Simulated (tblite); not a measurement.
**CH6BNO (SMILES CNBO) at GFN1-xTB**

What is the vertical ionisation energy of CH6BNO at GFN1-xTB? 

The results are computed with tblite 0.8.0.

29 further runs of the same task are left out: 29 set aside as unsound or not needed.

**1. The molecule**

The species is CH6BNO (10 atoms), meant as a singlet with charge 0. As SMILES, `CNBO`. Geometry: relaxed at GFN2-xTB. This is one conformer, not always the lowest.

Bond lengths: C1–N2 1.443 Å, N2–B3 1.400 Å, B3–O4 1.354 Å, C1–H5 1.095 Å, C1–H6 1.087 Å, C1–H7 1.095 Å, N2–H8 1.011 Å, B3–H9 1.170 Å, O4–H10 0.957 Å. Some angles: C1–N2–B3 127.3°, N2–B3–O4 122.3°, C1–N2–H8 112.2°, B3–N2–H8 120.5°, N2–C1–H5 111.1°, N2–C1–H6 108.9°, N2–C1–H7 111.1°, N2–B3–H9 120.5°, O4–B3–H9 117.2°, B3–O4–H10 115.3°.

**2. Energy and gradient at GFN1-xTB**

Contents of geom.xyz:

```xyz
10

C     -1.299180     0.505370    -0.324800
N      0.033910    -0.047780    -0.347790
B      0.870020    -0.292410     0.747770
O      2.111630    -0.813550     0.607970
H     -2.021790    -0.189790    -0.763900
H     -1.583100     0.696590     0.706890
H     -1.345790     1.446930    -0.881350
H      0.344940    -0.256020    -1.286740
H      0.512800    -0.047130     1.834170
H      2.376560    -1.002210    -0.292230
```

Contents of job.py:

```python
"""GFN1-xTB energy and gradient"""
import json
import numpy as np
from tblite.interface import Calculator
from tblite.interface import symbols_to_numbers

symbols = list(map(str, np.loadtxt("geom.xyz", skiprows=2, usecols=0, dtype=str, ndmin=1)))
numbers = np.array(symbols_to_numbers(symbols))
positions = np.loadtxt("geom.xyz", skiprows=2, usecols=(1, 2, 3), ndmin=2) / 0.52917721

calc = Calculator("GFN1-xTB", numbers, positions, charge=0, uhf=0)
calc.set("accuracy", 0.1)
calc.add("spin-polarization", 1.0)
res = calc.singlepoint()

print(f"total energy: {res.get('energy'):.8f} Eh")
eps = np.atleast_2d(res.get("orbital-energies")) * 27.211386
occ = np.atleast_2d(res.get("orbital-occupations"))
filled = occ.sum(axis=0) if eps.shape[0] == 1 else occ[0]
homo = np.nonzero(filled > 0.5)[0].max()
print("  MO   occupation   energy/eV")
for i in range(max(0, homo - 4), min(eps.shape[1], homo + 5)):
    print(f"{i + 1:4d} {filled[i]:10.4f} {eps[0, i]:12.4f}")
mu = res.get("dipole") * 2.541746
print(f"Dipole moment: {np.linalg.norm(mu):.4f} D, components " + " ".join(f"{c:.4f}" for c in mu))
q = res.get("charges")
g = res.get("gradient")
print("atom     charge      dE/dx        dE/dy        dE/dz   (Eh/bohr)")
for i, s in enumerate(symbols):
    print(f"{s:<2}{i + 1:<3} {q[i]:9.4f} {g[i, 0]:12.7f} {g[i, 1]:12.7f} {g[i, 2]:12.7f}")
print(f"gradient norm {np.linalg.norm(g):.6f} Eh/bohr")
out = {k: np.asarray(res.get(k)).tolist() for k in ("energy", "gradient", "charges", "dipole", "orbital-energies", "orbital-occupations")}
out.update(symbols=symbols, positions=(positions * 0.529177210903).tolist())
json.dump(out, open("results.json", "w"))
```

On the command line:

```sh
python job.py
```

The log of the run:

```text
------------------------------------------------------------
  cycle        total energy    energy error   density error
------------------------------------------------------------
      1     -14.60753257111  -1.4762457E+01   4.3711087E-01
      2     -14.70311688876  -9.5584318E-02   2.3569919E-01
      3     -14.70716895844  -4.0520697E-03   6.8422148E-02
      4     -14.70858090614  -1.4119477E-03   2.2300745E-02
      5     -14.71009702263  -1.5161165E-03   4.1349151E-03
      6     -14.71015715554  -6.0132915E-05   3.3701216E-04
      7     -14.71015730765  -1.5210820E-07   1.5763686E-04
      8     -14.71015736246  -5.4808801E-08   5.1654297E-05
      9     -14.71015736941  -6.9521029E-09   8.1264489E-06
     10     -14.71015736944  -2.7439384E-11   5.2303422E-06
     11     -14.71015736949  -5.3798743E-11   3.5752607E-06
     12     -14.71015736953  -3.5884185E-11   1.2285368E-07
------------------------------------------------------------

 total:                                   0.011 sec
total energy: -14.71015737 Eh
  MO   occupation   energy/eV
   8     1.0000     -14.3095
   9     1.0000     -13.8378
  10     1.0000     -13.4285
  11     1.0000     -12.1514
  12     1.0000     -11.0197
  13     0.0000      -4.2715
  14     0.0000      -3.7186
  15     0.0000      -3.2339
  16     0.0000      -2.0942
Dipole moment: 3.7270 D, components -0.9853 0.0911 -3.5932
atom     charge      dE/dx        dE/dy        dE/dz   (Eh/bohr)
C 1      0.0666    0.0039494   -0.0017216   -0.0017114
N 2     -0.4304   -0.0022895    0.0022455    0.0151769
B 3      0.4328    0.0083872   -0.0045352   -0.0105211
O 4     -0.5661   -0.0093731    0.0042925    0.0047701
H 5      0.0182   -0.0004386    0.0009367    0.0003212
H 6      0.0304    0.0013765   -0.0007977   -0.0027292
H 7      0.0181   -0.0009540   -0.0003224    0.0004422
H 8      0.1947   -0.0002741    0.0000399   -0.0011502
H 9     -0.1015    0.0024077   -0.0014881   -0.0066598
H 10     0.3372   -0.0027915    0.0013504    0.0020613
gradient norm 0.025937 Eh/bohr
```

Run time: 0.31 s. Hardware: 1 thread of Intel Xeon at 2.70GHz, shared host.

**3. The doublet cation, same level**

Contents of xtb_job.py:

```python
import json
import numpy as np
from ase import Atoms
from tblite.ase import TBLite
from ase.units import Debye

atoms = Atoms(
    symbols=["C", "N", "B", "O", "H", "H", "H", "H", "H", "H"],
    positions=[
        [-1.299180, 0.505370, -0.324800],
        [0.033910, -0.047780, -0.347790],
        [0.870020, -0.292410, 0.747770],
        [2.111630, -0.813550, 0.607970],
        [-2.021790, -0.189790, -0.763900],
        [-1.583100, 0.696590, 0.706890],
        [-1.345790, 1.446930, -0.881350],
        [0.344940, -0.256020, -1.286740],
        [0.512800, -0.047130, 1.834170],
        [2.376560, -1.002210, -0.292230],
    ],
)
start = atoms.get_positions()

atoms.calc = TBLite(
    method="GFN1-xTB",
    charge=1,
    multiplicity=2,
    accuracy=0.1,
    spin_polarization=1.0,
)
print(f"E: {atoms.get_potential_energy():.6f} eV")
print(f"Dipole: {np.linalg.norm(atoms.get_dipole_moment()) / Debye:.4f} D")
print("Charges:", np.round(atoms.get_charges(), 4))
print("Forces (eV/angstrom):")
for a, F in zip(atoms, atoms.get_forces()):
    print(f"{a.symbol:<2} {F[0]:11.6f} {F[1]:11.6f} {F[2]:11.6f}")
json.dump(dict(energy=atoms.get_potential_energy(), forces=atoms.get_forces().tolist(), dipole=atoms.get_dipole_moment().tolist(), charges=atoms.get_charges().tolist(),
               symbols=atoms.get_chemical_symbols(), start=start.tolist(), final=atoms.positions.tolist()), open("results.json", "w"))
```

On the command line:

```sh
python xtb_job.py
```

The log of the run:

```text
------------------------------------------------------------
  cycle        total energy    energy error   density error
------------------------------------------------------------
      1     -13.92989984505  -1.4084824E+01   4.5474387E-01
      2     -14.13164009088  -2.0174025E-01   2.3863824E-01
      3     -14.16598382832  -3.4343737E-02   1.3389816E-01
      4     -14.07223020466   9.3753624E-02   1.6375486E-01
      5     -14.16214267866  -8.9912474E-02   6.2630647E-02
      6     -14.16512626090  -2.9835822E-03   4.2553485E-02
      7     -14.16569000282  -5.6374192E-04   3.9045173E-02
      8     -14.16663176243  -9.4175961E-04   2.8517721E-02
      9     -14.16746319250  -8.3143007E-04   1.6111950E-02
     10     -14.16766404655  -2.0085404E-04   1.1847640E-02
     11     -14.16792050948  -2.5646294E-04   3.9941607E-04
     12     -14.16791640456   4.1049293E-06   1.4688799E-03
     13     -14.16792097195  -4.5673947E-06   2.0582852E-04
     14     -14.16792106284  -9.0889525E-08   9.4811317E-05
     15     -14.16792105880   4.0433150E-09   1.0282514E-04
     16     -14.16792108113  -2.2331029E-08   9.2296180E-06
     17     -14.16792108129  -1.5818280E-10   1.4245358E-06
------------------------------------------------------------

 total:                                   0.013 sec
E: -385.528770 eV
Dipole: 4.4198 D
Charges: [ 0.0623 -0.1565  0.5182 -0.4681  0.1438  0.1007  0.1448  0.274  -0.0113
  0.3921]
Forces (eV/angstrom):
C     0.893865   -0.335376    0.758692
N    -2.810794    0.917216   -2.619778
B     2.667741   -0.822707    3.054901
O    -1.511390    0.595391   -0.357022
H     0.099133   -0.051032   -0.279772
H    -0.053266    0.041217    0.149036
H     0.094728   -0.063453   -0.272074
H     0.166390   -0.080217   -0.333377
H    -0.137825    0.074202    0.131216
H     0.591418   -0.275239   -0.231822
```

It took 0.34 s on 1 thread of Intel Xeon at 2.70GHz, shared host.

**4. What came out**

At GFN1-xTB:

| quantity | value |
| --- | --- |
| singlet CH6BNO: total energy | -14.71016 Eh |
| singlet CH6BNO: dipole moment | 3.73 D |
| singlet CH6BNO: HOMO energy | -11.02 eV |
| singlet CH6BNO: LUMO energy | -4.27 eV |
| singlet CH6BNO: HOMO–LUMO gap | 6.75 eV |
| singlet CH6BNO: largest force on an atom | 0.798 eV/Å |
| doublet cation: total energy | -14.16792 Eh |
| doublet cation: largest force on an atom | 4.138 eV/Å |
| vertical ionisation energy (to the doublet cation) | 14.755 eV |

The vertical ionisation energy comes to 14.76 eV (1424 kJ/mol). The largest force (singlet CH6BNO) is 0.80 eV/Å: the shape isn't a stationary point for this species at this level. No empirical shift is applied, and without it xTB methods put this difference several eV too high. Mulliken charges (doublet cation) run from -0.47 on O4 to +0.52 on B3.
